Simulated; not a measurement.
# GaP4: what a guessed cell relaxes into, part 3 of 3

Where does this trial cell of GaP4 go when cell and atoms are let free?

DFT PBE, scalar-relativistic, plane waves, PAW. The steps go on from the part before.

### Step 5. Relaxation repeated from the relaxed cell

input.yaml reads:

```yaml
crystal:
  lattice:
    - [-3.0909200977, 3.0909200977, 2.3274538289]
    - [3.0909200977, -3.0909200977, 2.3274538289]
    - [3.0909200977, 3.0909200977, -2.3274538289]
  atoms:
    - { symbol: Ga, position: [0.0, 0.0, 0.0] }
    - { symbol: P, position: [0.6054675489, 0.1372238975, 0.7426914464] }
    - { symbol: P, position: [0.3945324511, 0.8627761025, 0.2573085536] }
    - { symbol: P, position: [0.1372238975, 0.3945324511, 0.5317563487] }
    - { symbol: P, position: [0.8627761025, 0.6054675489, 0.4682436513] }
basis:
  ecutwfc: 420
kpoints:
  mp_grid: { grid: [10, 10, 10] }
hamiltonian:
  xc: pbe
scf:
  occupations: { method: gaussian, width: 0.1 }
output:
  forces: true
  stress: true
  eigenvalues: true
  write_density: true
  write_potential: true
  elf: true
  volumetric_format: npy
relax:
  adjacent_minimum: "off"
  f_tol: 0.01
  max_steps: 80
  cell: { stress_tol: 0.05 }
```

Command:

```
$ dft run input.yaml --threads 1 --pin off --max-ram 2560MiB --backend cpu --events-out ev --progress --plain --runs-dir out
```

The program printed (excerpt; [...] marks lines left out):

```text
Warning: RAYON_NUM_THREADS=1 ignored (pool sized by the plan → 1); use --threads N
[...]
Pseudopotentials: kind: paw
Pseudopotential: Ga, paw, valence charge 13, recommended cutoff 420 eV (normal), Ga.paw
Pseudopotential: P, paw, valence charge 5, recommended cutoff 420 eV (normal), P.paw
Functional definition: PBE
[...]
Crystal: 5 atoms, lattice volume = 88.944 Å³
[...]
    - [-3.0909200977, 3.0909200977, 2.3274538289]
    - [3.0909200977, -3.0909200977, 2.3274538289]
    - [3.0909200977, 3.0909200977, -2.3274538289]
  atoms:
    - { symbol: Ga, position: [0.0, 0.0, 0.0] }
    - { symbol: P, position: [0.605467548875, 0.13722389752500003, 0.7426914464000001] }
    - { symbol: P, position: [0.39453245112500007, 0.8627761024750001, 0.2573085536] }
    - { symbol: P, position: [0.13722389752499997, 0.39453245112500007, 0.5317563486500001] }
    - { symbol: P, position: [0.8627761024750001, 0.6054675488750001, 0.46824365134999996] }
```

Run time: 73 s. Hardware: 1 thread of Intel Xeon at 2.50GHz (Skylake/Cascade Lake), shared host; peak memory 0.56 GiB.

Relaxation path:

```
step  E - E(step 1) (eV/cell)  largest force component (eV/Å)  pressure (GPa)  volume (Å³)
   1                   0.0000                          0.0014            0.02        88.94
   2                   0.0000                          0.0014            0.02        88.94
```

Step 1 is the start. Step 2 repeats the geometry before it on a plane-wave basis chosen anew for that cell, so its energy need not be comparable with the rows above.

Lengths and angles in the start's conventional setting:

|  | before | after | change |
| --- | --- | --- | --- |
| a (Å) | 6.182 | 6.182 | 0.0 % |
| b (Å) | 6.182 | 6.182 | 0.0 % |
| c (Å) | 4.655 | 4.655 | 0.0 % |
| volume (Å³/atom) | 17.79 | 17.79 | 0.0 % |
| shortest distance (Å) | 2.140 | 2.140 | 0.0 % |
| space group (0.01 Å) | I4/m | I4/m | same |

The run keeps the 8 symmetry operations of the start, so it could not have lowered the symmetry.

Axes a, b and c in the maps are those of this run's conventional cell (a, b, c = 6.182, 6.182, 4.655 Å).

Density in a lattice plane of the grid's cell (edges 6.18 and 6.18 Å, at 0.000 of the third edge), which holds Ga and P.

Ten even steps from '0' (0.03 e/Å³) to '9' (52.22 e/Å³):
```
320000000000000000000002
000000000000000000000000
000000000000000000000000
000000000000000000000000
000000000000000000000000
000000000000000000000000
000000000000000000000000
000000000000000000000000
000000000000000000000000
000000000000000000000000
000000000000000000000000
000000000000000000000000
000000000000000000000000
000000000000000000000000
000000000000000000000000
000000000000000000000000
000000000000000000000000
000000000000000000000000
320000000000000000000002
950000000000000000000005
```
Columns run along the first of these edges and rows up along the second, over one cell in 24 and 20 even steps from the bottom left corner. Atoms in the plane (fractional): Ga at (0.00, 0.00), P at (0.14, 0.39), P at (0.86, 0.61), P at (0.39, 0.86), P at (0.61, 0.14).

ELF in the same plane.

Ten even steps from ' ' (0.00) to '@' (0.91):
```
    ..--==##%%%%**==++%%@@%%##**++==--------..  
..::::--++%%@@%%--    --%%%%**==::....::::--::::
----::--==##@@%%::    ..####++::..    ::--==----
==--::::--**%%@@**----**%%##++..  ..--++**####**
**==..  ..--##@@@@@@@@@@@@##--....==##%%@@@@@@%%
##==::    ..--**%%@@@@@@%%==::..==##@@@@####%%%%
##++--::......::==**##**==::..::##@@@@**..  ::**
%%##**++==--::......::::..  ..==%%@@@@==      ++
@@%%%%######**==::..        ..==%%@@@@##::..==%%
@@@@%%####@@@@%%++::          ::++%%@@@@####%%@@
@@%%==..::##@@@@%%==..        ..::==**######%%%%
%%++      ==@@@@%%==..  ..::::......::--==++**##
##**::  ..**@@@@##::..::==**##**==::......::--++
##%%%%####@@@@##==..::==%%@@@@@@%%**--..    ::==
**%%@@@@@@%%##==....--##@@@@@@@@@@@@##--..  ..==
==**####**++--..  ..++##%%**----**@@%%**--::::--
------==--::    ..::++####..    ::%%@@##==--::--
..::::--::::....::==**%%%%--    --%%@@%%++--::::
    ..--------==++**##%%@@%%++==**%%%%##==--..  
++  ..::--++**######%%@@@@@@%%######**++--::..  
```
Columns run along the first of these edges and rows up along the second, over one cell in 24 and 20 even steps from the bottom left corner. Atoms in the plane (fractional): Ga at (0.00, 0.00), P at (0.14, 0.39), P at (0.86, 0.61), P at (0.39, 0.86), P at (0.61, 0.14).

Both are smooth fields of the valence electrons: close to the nuclei they are not physical.

Maxima of ELF outside the ion cores: 0.92 beside P, off the lines to its neighbours, 0.9 Å from P; 0.88 on the P–Ga line, 0.9 Å from P; 0.88 on the P–P line, 1.1 Å from P.

### Step 6. Results

The summary covers parts 1 to 3. Changes of volume or cell count from the first structure of part 1.

```
                              quantity                                                                      value
symmetry at the end (tolerance 0.05 Å)                                                  space group I4/m (No. 87)
                     conventional cell  a = 6.182 Å, b = 6.182 Å, c = 4.655 Å, α = 90.00°, β = 90.00°, γ = 90.00°
                                volume                                                              17.79 Å³/atom
     energy over the elements, black P                                                              +0.42 eV/atom
                       gap on the mesh                                                               none (metal)
```

The space group I4/m (No. 87) is kept, and the volume per atom shrinks by 7.5 % from the first guess. The formation energy is positive, so the separate elements lie lower. No finished test with a distortion of lower symmetry is shown, so the end may be a saddle point.
